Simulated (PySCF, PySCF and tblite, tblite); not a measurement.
# C₈H₁₃F: conformers and averaged spectra, part 2 of 3

PySCF and tblite. Atoms count from 0.

## (5) GFN2-xTB relaxation, conformer 7

The job: settings as JSON, then the geometry in Å.

```
{"job": {"xc": "GFN2-xTB", "basis": "xTB", "kind": "relax"}, "charge": 0, "multiplicity": 1}
F      1.452400    -2.510200    -0.572700
C      2.152600    -1.321200    -0.616300
C      2.127200    -0.456800     0.615900
C      1.402600    -0.021500    -0.657400
C     -0.096900     0.025200    -0.773900
C     -0.931900    -0.892900     0.127800
C     -1.646000     0.034200     1.100600
C     -1.901600     1.277800     0.279000
C     -0.600100     1.449500    -0.486500
H      3.071000    -1.443400    -1.158500
H      1.547800    -0.807200     1.462100
H      3.020700     0.073400     0.882900
H      1.862100     0.757200    -1.231100
H     -0.329500    -0.225100    -1.826000
H     -0.369900    -1.656700     0.661300
H     -1.679000    -1.409600    -0.469600
H     -0.993800     0.272100     1.956500
H     -2.569500    -0.417900     1.492100
H     -2.153600     2.146600     0.895900
H     -2.730600     1.101800    -0.416800
H      0.106100     2.012000     0.139800
H     -0.750700     2.032200    -1.405600
```

The log of the run:

```text
step      E/eV     max force
  0    -774.97738    1.248
  1    -775.01452    0.446
  2    -775.02123    0.200
  3    -775.02666    0.183
  4    -775.03003    0.129
  5    -775.03208    0.114
  6    -775.03380    0.108
  7    -775.03475    0.080
  8    -775.03541    0.064
  9    -775.03592    0.059
 10    -775.03635    0.052
 11    -775.03670    0.057
 12    -775.03705    0.050
 13    -775.03747    0.055
 14    -775.03790    0.053
 15    -775.03827    0.042
 16    -775.03857    0.039
 17    -775.03857    0.039
 18    -775.03870    0.029
 19    -775.03896    0.028
 20    -775.03903    0.033
 21    -775.03922    0.044
 22    -775.03932    0.036
 23    -775.03943    0.023
 24    -775.03952    0.022
 25    -775.03961    0.020
 26    -775.03969    0.022
 27    -775.03977    0.023
 28    -775.03988    0.023
 29    -775.03998    0.020
 30    -775.04007    0.020
 31    -775.04016    0.026
 32    -775.04026    0.023
 33    -775.04035    0.020
 34    -775.04042    0.014
 35    -775.04046    0.014
 36    -775.04049    0.013
 37    -775.04053    0.013
 38    -775.04056    0.014
 39    -775.04058    0.015
 40    -775.04060    0.017
 41    -775.04063    0.013
 42    -775.04066    0.015
 43    -775.04070    0.017
 44    -775.04074    0.022
 45    -775.04078    0.025
 46    -775.04084    0.018
 47    -775.04088    0.013
 48    -775.04092    0.013
 49    -775.04096    0.021
 50    -775.04102    0.026
 51    -775.04108    0.020
 52    -775.04114    0.018
 53    -775.04117    0.017
 54    -775.04120    0.017
 55    -775.04124    0.019
 56    -775.04129    0.015
 57    -775.04133    0.010
 58    -775.04135    0.010
 59    -775.04137    0.010
 60    -775.04139    0.009
 61    -775.04140    0.008
 62    -775.04141    0.008
 63    -775.04142    0.007
 64    -775.04143    0.006
 65    -775.04144    0.006
 66    -775.04145    0.007
 67    -775.04145    0.006
 68    -775.04146    0.006
 69    -775.04146    0.005
 70    -775.04147    0.006
 71    -775.04148    0.005
 72    -775.04148    0.005
 73    -775.04149    0.004
```

The energy fell by 0.064 eV, and the atoms moved 0.06 Å (root mean square).

## (6) Shieldings, conformer 1: B3LYP/pcSseg-1 in tetrahydrofuran

The job: settings as JSON, then the geometry in Å.

```
{"job": {"xc": "B3LYP", "basis": "pcSseg-1", "solvent": "tetrahydrofuran", "kind": "nmr", "pop": true}, "charge": 0, "multiplicity": 1}
F      2.391840    -1.842338     0.220664
C      2.613462    -0.512742     0.002739
C      2.382720     0.428578     1.138901
C      1.436640     0.412220    -0.033743
C      0.039838    -0.131685     0.132238
C     -0.958858     0.915853     0.639819
C     -2.339880     0.419782     0.179376
C     -2.074518    -0.710176    -0.831852
C     -0.593144    -0.591851    -1.182821
H      3.451359    -0.389465    -0.672157
H      2.029999    -0.002628     2.062882
H      3.061595     1.256861     1.266335
H      1.507318     1.237471    -0.733440
H      0.065101    -0.978344     0.824042
H     -0.730689     1.879135     0.180461
H     -0.904189     1.041194     1.720060
H     -2.903950     1.230568    -0.280745
H     -2.924597     0.051461     1.021675
H     -2.711744    -0.630547    -1.711392
H     -2.262095    -1.679485    -0.368476
H     -0.443704     0.173388    -1.947199
H     -0.170307    -1.528600    -1.541900
```

The log of the run:

```text
coarse grid: 17840 points
cycle   1  E = -412.2829902733  dE =  1.165e+00  |g| = 6.224e-01  |ddm| = 4.163e+00
cycle   2  E = -412.2354252150  dE =  4.757e-02  |g| = 8.155e-01  |ddm| = 1.152e+00
cycle   3  E = -412.3673284979  dE = -1.319e-01  |g| = 7.275e-02  |ddm| = 6.800e-01
cycle   4  E = -412.3681380288  dE = -8.095e-04  |g| = 3.465e-02  |ddm| = 7.531e-02
cycle   5  E = -412.3683865988  dE = -2.486e-04  |g| = 6.885e-03  |ddm| = 3.093e-02
cycle   6  E = -412.3683947384  dE = -8.140e-06  |g| = 2.515e-03  |ddm| = 7.700e-03
final grid: 171104 points
cycle   7  E = -412.4485806001  dE = -6.228e-05  |g| = 1.045e-02  |ddm| = 3.760e-02
cycle   8  E = -412.4485584896  dE =  2.211e-05  |g| = 1.483e-02  |ddm| = 2.200e-02
cycle   9  E = -412.4486053971  dE = -4.691e-05  |g| = 8.334e-04  |ddm| = 1.282e-02
cycle  10  E = -412.4486055015  dE = -1.044e-07  |g| = 3.282e-04  |ddm| = 8.486e-04
cycle  11  E = -412.4486055198  dE = -1.830e-08  |g| = 6.198e-05  |ddm| = 2.714e-04
cycle  12  E = -412.4486055205  dE = -7.119e-10  |g| = 2.529e-05  |ddm| = 7.260e-05
converged SCF energy = -412.4486055205

GIAO shielding tensors (ppm)
atom      isotropic    diamagn.    paramagn.     s11        s22        s33       span
  0 F      428.004     476.588     -48.585    382.092    422.181    479.738     97.646
  1 C      105.178     245.781    -140.603     46.139     77.458    191.936    145.796
  2 C      169.263     254.627     -85.365    143.417    159.612    204.759     61.342
  3 C      156.240     245.230     -88.990    125.156    140.506    203.058     77.903
  4 C      136.077     245.707    -109.630    110.483    135.789    161.958     51.474
  5 C      146.371     247.240    -100.869    116.499    151.636    170.978     54.479
  6 C      155.903     247.966     -92.063    125.094    169.909    172.705     47.611
  7 C      152.513     248.038     -95.525    123.558    163.818    170.162     46.604
  8 C      143.188     247.363    -104.175    117.649    146.732    165.183     47.534
  9 H       26.954      29.642      -2.688     21.822     26.387     32.654     10.832
 10 H       31.260      31.821      -0.560     26.226     29.863     37.692     11.466
 11 H       31.075      29.770       1.304     25.817     26.405     41.003     15.186
 12 H       31.270      32.410      -1.140     25.176     29.744     38.892     13.715
 13 H       30.443      34.369      -3.926     26.513     30.939     33.876      7.363
 14 H       30.388      32.367      -1.978     25.159     30.654     35.352     10.194
 15 H       29.768      31.691      -1.923     24.552     29.130     35.621     11.069
 16 H       30.005      29.496       0.509     24.894     28.005     37.115     12.220
 17 H       30.004      29.659       0.345     24.919     28.018     37.075     12.156
 18 H       29.985      29.086       0.899     25.127     27.644     37.185     12.058
 19 H       30.158      30.683      -0.526     25.304     28.258     36.911     11.607
 20 H       30.627      32.484      -1.857     26.027     30.206     35.648      9.621
 21 H       29.915      31.801      -1.886     24.802     29.408     35.536     10.734
```

Run time: 38 s. Hardware: 1 thread of AMD EPYC 7B13, shared host; peak memory 1.1 GiB.

In short: HOMO -7.46 eV, LUMO 1.19 eV; dipole 1.91 D.

## (7) Shieldings, conformer 2: B3LYP/pcSseg-1 in tetrahydrofuran

The job: settings as JSON, then the geometry in Å.

```
{"job": {"xc": "B3LYP", "basis": "pcSseg-1", "solvent": "tetrahydrofuran", "kind": "nmr", "pop": false}, "charge": 0, "multiplicity": 1}
F      2.542039     0.210224     1.648299
C      2.399372    -0.720163     0.658926
C      2.542703    -0.260866    -0.755380
C      1.189385    -0.649407    -0.219342
C      0.138217     0.410798     0.020045
C     -0.684084     0.697557    -1.255148
C     -2.063244     0.094780    -0.992176
C     -2.254358     0.317006     0.504260
C     -0.886497    -0.040672     1.082409
H      2.807269    -1.667599     0.989223
H      2.730445     0.790608    -0.908980
H      3.045524    -0.908364    -1.456490
H      0.786443    -1.600707    -0.547819
H      0.642468     1.320939     0.352064
H     -0.210318     0.276744    -2.141289
H     -0.777701     1.774017    -1.402125
H     -2.055719    -0.974868    -1.208762
H     -2.842819     0.561700    -1.592509
H     -3.054875    -0.290333     0.924402
H     -2.481179     1.367232     0.694519
H     -0.818861    -1.121127     1.221568
H     -0.704619     0.431887     2.045751
```

The log of the run:

```text
coarse grid: 17840 points
cycle   1  E = -412.2828144219  dE =  1.168e+00  |g| = 6.241e-01  |ddm| = 4.136e+00
cycle   2  E = -412.2338394982  dE =  4.897e-02  |g| = 8.205e-01  |ddm| = 1.140e+00
cycle   3  E = -412.3676326458  dE = -1.338e-01  |g| = 7.153e-02  |ddm| = 6.768e-01
cycle   4  E = -412.3684171528  dE = -7.845e-04  |g| = 3.409e-02  |ddm| = 7.437e-02
cycle   5  E = -412.3686589733  dE = -2.418e-04  |g| = 7.022e-03  |ddm| = 2.992e-02
cycle   6  E = -412.3686675528  dE = -8.580e-06  |g| = 2.493e-03  |ddm| = 7.719e-03
final grid: 171104 points
cycle   7  E = -412.4475970890  dE = -6.304e-05  |g| = 1.034e-02  |ddm| = 3.784e-02
cycle   8  E = -412.4475745858  dE =  2.250e-05  |g| = 1.477e-02  |ddm| = 2.168e-02
cycle   9  E = -412.4476212604  dE = -4.667e-05  |g| = 8.300e-04  |ddm| = 1.273e-02
cycle  10  E = -412.4476213670  dE = -1.066e-07  |g| = 3.011e-04  |ddm| = 8.163e-04
cycle  11  E = -412.4476213825  dE = -1.554e-08  |g| = 6.066e-05  |ddm| = 2.488e-04
cycle  12  E = -412.4476213832  dE = -6.934e-10  |g| = 2.367e-05  |ddm| = 6.915e-05
converged SCF energy = -412.4476213832

GIAO shielding tensors (ppm)
atom      isotropic    diamagn.    paramagn.     s11        s22        s33       span
  0 F      425.657     475.898     -50.241    381.646    422.880    472.445     90.799
  1 C      104.132     245.977    -141.845     45.598     77.654    189.144    143.545
  2 C      168.348     255.424     -87.075    142.865    159.444    202.736     59.872
  3 C      151.799     245.879     -94.079    119.384    140.822    195.192     75.808
  4 C      141.218     245.633    -104.415    115.405    144.455    163.795     48.390
  5 C      145.446     247.258    -101.812    115.249    155.451    165.637     50.389
  6 C      151.097     248.269     -97.172    127.725    158.902    166.664     38.939
  7 C      148.756     248.844    -100.088    122.603    158.668    164.999     42.396
  8 C      144.181     246.791    -102.610    116.923    148.400    167.221     50.297
  9 H       26.951      29.820      -2.870     21.862     26.480     32.511     10.649
 10 H       31.213      31.764      -0.551     26.295     29.785     37.560     11.265
 11 H       31.079      30.088       0.991     25.874     26.494     40.870     14.997
 12 H       31.082      32.808      -1.726     24.968     30.546     37.731     12.763
 13 H       30.056      34.009      -3.953     26.256     29.860     34.051      7.795
 14 H       30.056      31.878      -1.822     24.919     30.099     35.149     10.230
 15 H       29.870      31.536      -1.666     24.618     28.386     36.605     11.987
 16 H       30.288      31.400      -1.112     26.339     28.206     36.319      9.980
 17 H       30.067      28.994       1.072     25.340     27.282     37.579     12.239
 18 H       29.958      29.324       0.635     25.270     27.231     37.374     12.104
 19 H       30.391      30.687      -0.296     25.873     28.017     37.284     11.411
 20 H       30.491      32.452      -1.960     25.086     30.983     35.406     10.320
 21 H       29.651      31.334      -1.684     24.589     29.120     35.243     10.654
```

Wall time 35 s (1 thread of AMD EPYC 7B13, shared host); peak memory 1.1 GiB.

Key values: HOMO -7.48 eV, LUMO 1.15 eV; dipole 1.94 D.

## (8) Shieldings, conformer 3: B3LYP/pcSseg-1 in tetrahydrofuran

The job: settings as JSON, then the geometry in Å.

```
{"job": {"xc": "B3LYP", "basis": "pcSseg-1", "solvent": "tetrahydrofuran", "kind": "nmr", "pop": false}, "charge": 0, "multiplicity": 1}
F      2.083619     2.173881    -0.844344
C      1.018726     2.312711    -0.000100
C      1.146794     1.755677     1.380138
C      0.238291     1.092992     0.377977
C      0.614436    -0.255780    -0.195329
C      0.164731    -1.398232     0.719945
C     -1.319981    -1.602492     0.394834
C     -1.522493    -1.059059    -1.032635
C     -0.151036    -0.546582    -1.489769
H      0.532851     3.263590    -0.182158
H      2.071888     1.252122     1.615479
H      0.722936     2.312609     2.201023
H     -0.826123     1.237747     0.510835
H      1.693874    -0.275645    -0.361063
H      0.328524    -1.170616     1.772396
H      0.729754    -2.297797     0.472796
H     -1.940531    -1.053382     1.103215
H     -1.595726    -2.653782     0.466855
H     -2.251125    -0.248074    -1.031659
H     -1.895395    -1.829942    -1.705745
H     -0.227478     0.333331    -2.126651
H      0.373054    -1.323893    -2.046888
```

The log of the run:

```text
coarse grid: 17840 points
cycle   1  E = -412.2822147054  dE =  1.166e+00  |g| = 6.235e-01  |ddm| = 4.140e+00
cycle   2  E = -412.2312561756  dE =  5.096e-02  |g| = 8.249e-01  |ddm| = 1.142e+00
cycle   3  E = -412.3665842673  dE = -1.353e-01  |g| = 7.183e-02  |ddm| = 6.852e-01
cycle   4  E = -412.3674059635  dE = -8.217e-04  |g| = 3.253e-02  |ddm| = 7.687e-02
cycle   5  E = -412.3676297718  dE = -2.238e-04  |g| = 7.242e-03  |ddm| = 2.887e-02
cycle   6  E = -412.3676392634  dE = -9.492e-06  |g| = 2.472e-03  |ddm| = 7.855e-03
final grid: 171104 points
cycle   7  E = -412.4468475004  dE = -7.094e-05  |g| = 1.052e-02  |ddm| = 4.212e-02
cycle   8  E = -412.4468227983  dE =  2.470e-05  |g| = 1.529e-02  |ddm| = 2.225e-02
cycle   9  E = -412.4468722011  dE = -4.940e-05  |g| = 8.122e-04  |ddm| = 1.325e-02
cycle  10  E = -412.4468723067  dE = -1.056e-07  |g| = 3.259e-04  |ddm| = 8.594e-04
cycle  11  E = -412.4468723257  dE = -1.899e-08  |g| = 6.093e-05  |ddm| = 2.701e-04
cycle  12  E = -412.4468723264  dE = -6.651e-10  |g| = 2.509e-05  |ddm| = 7.464e-05
converged SCF energy = -412.4468723264

GIAO shielding tensors (ppm)
atom      isotropic    diamagn.    paramagn.     s11        s22        s33       span
  0 F      428.788     474.726     -45.938    382.191    424.828    479.344     97.153
  1 C      103.793     247.614    -143.821     45.451     77.534    188.395    142.944
  2 C      169.222     254.590     -85.368    143.393    160.215    204.058     60.665
  3 C      157.671     246.326     -88.655    120.721    155.536    196.756     76.035
  4 C      137.529     244.755    -107.226    120.281    137.069    155.237     34.956
  5 C      145.918     247.132    -101.214    119.000    149.951    168.801     49.801
  6 C      156.376     247.918     -91.541    124.699    168.913    175.517     50.819
  7 C      156.444     247.803     -91.359    124.395    168.998    175.940     51.545
  8 C      145.850     247.181    -101.331    120.001    148.798    168.752     48.752
  9 H       26.928      30.225      -3.297     21.804     26.545     32.434     10.630
 10 H       31.277      31.577      -0.299     26.422     29.683     37.726     11.304
 11 H       31.083      30.366       0.717     25.795     26.547     40.907     15.112
 12 H       31.006      33.092      -2.085     24.029     31.651     37.339     13.310
 13 H       30.053      33.525      -3.473     25.400     30.112     34.646      9.246
 14 H       30.002      31.890      -1.888     25.212     29.077     35.716     10.504
 15 H       30.004      31.359      -1.355     24.706     28.054     37.253     12.548
 16 H       29.954      31.179      -1.224     25.920     27.663     36.281     10.361
 17 H       29.957      29.224       0.733     24.712     27.784     37.374     12.662
 18 H       29.917      31.095      -1.178     25.801     27.656     36.296     10.495
 19 H       29.967      29.199       0.768     24.701     27.807     37.394     12.692
 20 H       30.070      31.765      -1.695     25.103     29.385     35.722     10.619
 21 H       30.076      31.288      -1.212     24.788     28.229     37.210     12.422
```

Wall time 35 s (1 thread of AMD EPYC 7B13, shared host); peak memory 1.2 GiB.

Key values: HOMO -7.52 eV, LUMO 1.08 eV; dipole 1.94 D.

## (9) Shieldings, conformer 4: B3LYP/pcSseg-1 in tetrahydrofuran

The job: settings as JSON, then the geometry in Å.

```
{"job": {"xc": "B3LYP", "basis": "pcSseg-1", "solvent": "tetrahydrofuran", "kind": "nmr", "pop": false}, "charge": 0, "multiplicity": 1}
F      2.558279     1.504402    -0.143903
C      2.621747     0.166996    -0.408511
C      1.816777    -0.366060    -1.549396
C      1.432247    -0.699661    -0.132248
C      0.168991    -0.195607     0.533627
C     -0.418222     1.127542     0.043411
C     -1.811557     1.122148     0.667174
C     -2.275342    -0.341008     0.575926
C     -1.002341    -1.171630     0.339490
H      3.627057    -0.188816    -0.215231
H      1.211199     0.344623    -2.087690
H      2.252490    -1.132894    -2.171045
H      1.681663    -1.704098     0.196281
H      0.376187    -0.098332     1.606325
H     -0.507264     1.121846    -1.043167
H      0.171545     1.990664     0.343349
H     -2.492867     1.802923     0.158852
H     -1.745758     1.430591     1.711559
H     -2.976023    -0.473646    -0.248125
H     -2.783561    -0.644760     1.490532
H     -0.981300    -1.552205    -0.682816
H     -0.934359    -2.023633     1.014757
```

The log of the run:

```text
coarse grid: 17840 points
cycle   1  E = -412.2809540432  dE =  1.168e+00  |g| = 6.200e-01  |ddm| = 4.166e+00
cycle   2  E = -412.2332473824  dE =  4.771e-02  |g| = 8.134e-01  |ddm| = 1.145e+00
cycle   3  E = -412.3647004050  dE = -1.315e-01  |g| = 7.039e-02  |ddm| = 6.769e-01
cycle   4  E = -412.3654490462  dE = -7.486e-04  |g| = 3.382e-02  |ddm| = 7.465e-02
cycle   5  E = -412.3656823000  dE = -2.333e-04  |g| = 7.519e-03  |ddm| = 3.120e-02
cycle   6  E = -412.3656924380  dE = -1.014e-05  |g| = 2.314e-03  |ddm| = 8.200e-03
cycle   7  E = -412.3656935127  dE = -1.075e-06  |g| = 3.103e-04  |ddm| = 2.188e-03
final grid: 171104 points
cycle   8  E = -412.4448595070  dE = -6.589e-05  |g| = 8.828e-03  |ddm| = 3.681e-02
cycle   9  E = -412.4448445083  dE =  1.500e-05  |g| = 1.250e-02  |ddm| = 1.726e-02
cycle  10  E = -412.4448771603  dE = -3.265e-05  |g| = 8.591e-04  |ddm| = 1.008e-02
cycle  11  E = -412.4448772713  dE = -1.110e-07  |g| = 2.983e-04  |ddm| = 8.447e-04
cycle  12  E = -412.4448772860  dE = -1.463e-08  |g| = 6.141e-05  |ddm| = 2.707e-04
cycle  13  E = -412.4448772867  dE = -7.026e-10  |g| = 2.384e-05  |ddm| = 7.230e-05
converged SCF energy = -412.4448772867

GIAO shielding tensors (ppm)
atom      isotropic    diamagn.    paramagn.     s11        s22        s33       span
  0 F      426.872     476.563     -49.690    383.874    414.828    481.915     98.040
  1 C      103.800     245.478    -141.677     44.377     76.267    190.757    146.380
  2 C      175.146     252.596     -77.450    146.037    168.782    210.618     64.581
  3 C      157.922     246.701     -88.779    121.826    151.328    200.612     78.787
  4 C      138.705     245.849    -107.145    116.778    142.530    156.807     40.029
  5 C      148.473     247.527     -99.053    126.748    157.780    160.892     34.145
  6 C      151.857     247.961     -96.104    123.604    161.915    170.053     46.449
  7 C      157.067     247.817     -90.750    129.398    169.802    172.001     42.602
  8 C      145.131     248.161    -103.030    112.847    151.074    171.470     58.623
  9 H       26.938      29.416      -2.478     21.299     26.578     32.936     11.637
 10 H       30.963      31.898      -0.935     25.042     31.310     36.537     11.496
 11 H       31.242      29.609       1.633     25.790     26.322     41.612     15.822
 12 H       30.700      31.545      -0.845     23.400     29.241     39.461     16.061
 13 H       29.559      33.021      -3.462     25.056     29.097     34.524      9.469
 14 H       30.893      33.212      -2.319     25.437     31.968     35.273      9.836
 15 H       30.275      31.929      -1.654     23.817     30.818     36.190     12.374
 16 H       30.010      29.434       0.576     25.235     27.597     37.198     11.963
 17 H       30.210      30.568      -0.359     25.321     28.163     37.145     11.824
 18 H       30.135      29.741       0.394     25.156     27.955     37.295     12.139
 19 H       30.053      29.107       0.946     25.024     27.810     37.324     12.300
 20 H       30.322      32.648      -2.325     25.240     30.739     34.989      9.749
 21 H       29.779      31.238      -1.459     24.955     28.426     35.956     11.002
```

Run time: 35 s. Hardware: 1 thread of AMD EPYC 7B13, shared host; peak memory 1.2 GiB.

In short: HOMO -7.44 eV, LUMO 1.16 eV; dipole 1.94 D.

(Part 2 of 3 ends here.)
